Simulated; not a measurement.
# SnGe: the cost of one run

Computed with an electronic-structure code (DFT HSE06, scalar-relativistic, plane waves, PAW, unless a step's input says otherwise).

### Step 1. The starting structure

The structure is cubic, space group Fm-3m (No. 225). The conventional cell has a = 5.860 Å, b = 5.860 Å, c = 5.860 Å, α = 90.00°, β = 90.00°, γ = 90.00°. Around Ge (site symmetry m-3m) lie 6 Sn at 2.93 Å. Around Sn (site symmetry m-3m) lie 6 Ge at 2.93 Å.

As a file:

```
Ge Sn
1.0
     0.00000    2.93000    2.93000
     2.93000    0.00000    2.93000
     2.93000    2.93000    0.00000
Ge Sn
1 1
Cartesian
  0.0000 0.0000 0.0000
  2.9300 2.9300 2.9300
```

This is a trial structure built by rule; it need not be a known or stable form of this composition.

The cell is the ideal cubic rocksalt prototype; whether it is the stable structure of this composition wasn't checked.

### Step 2. Seeking zero pressure, try 1

input.yaml reads:

```yaml
crystal:
  lattice:
    - [0.0, 2.93, 2.93]
    - [2.93, 0.0, 2.93]
    - [2.93, 2.93, 0.0]
  atoms:
    - { symbol: Ge, position: [0.0, 0.0, 0.0] }
    - { symbol: Sn, position: [0.5, 0.5, 0.5] }
basis:
  ecutwfc: 420
kpoints:
  mp_grid: { grid: [6, 6, 6] }
hamiltonian:
  xc: hse06
scf:
  occupations: { method: gaussian, width: 0.05 }
output:
  forces: true
  stress: true
  eigenvalues: true
```

Started as:

```
> dft run input.yaml --threads 4 --pin off --max-ram 12288MiB --backend cpu --events-out ev --progress --plain --runs-dir out
```

**Question.** How long does this run take on 4 threads of Intel Xeon Platinum 8259CL at 2.50GHz (Skylake/Cascade Lake), shared host, and how much memory does it need?

About 33 s, with a peak of 1.8 GiB.
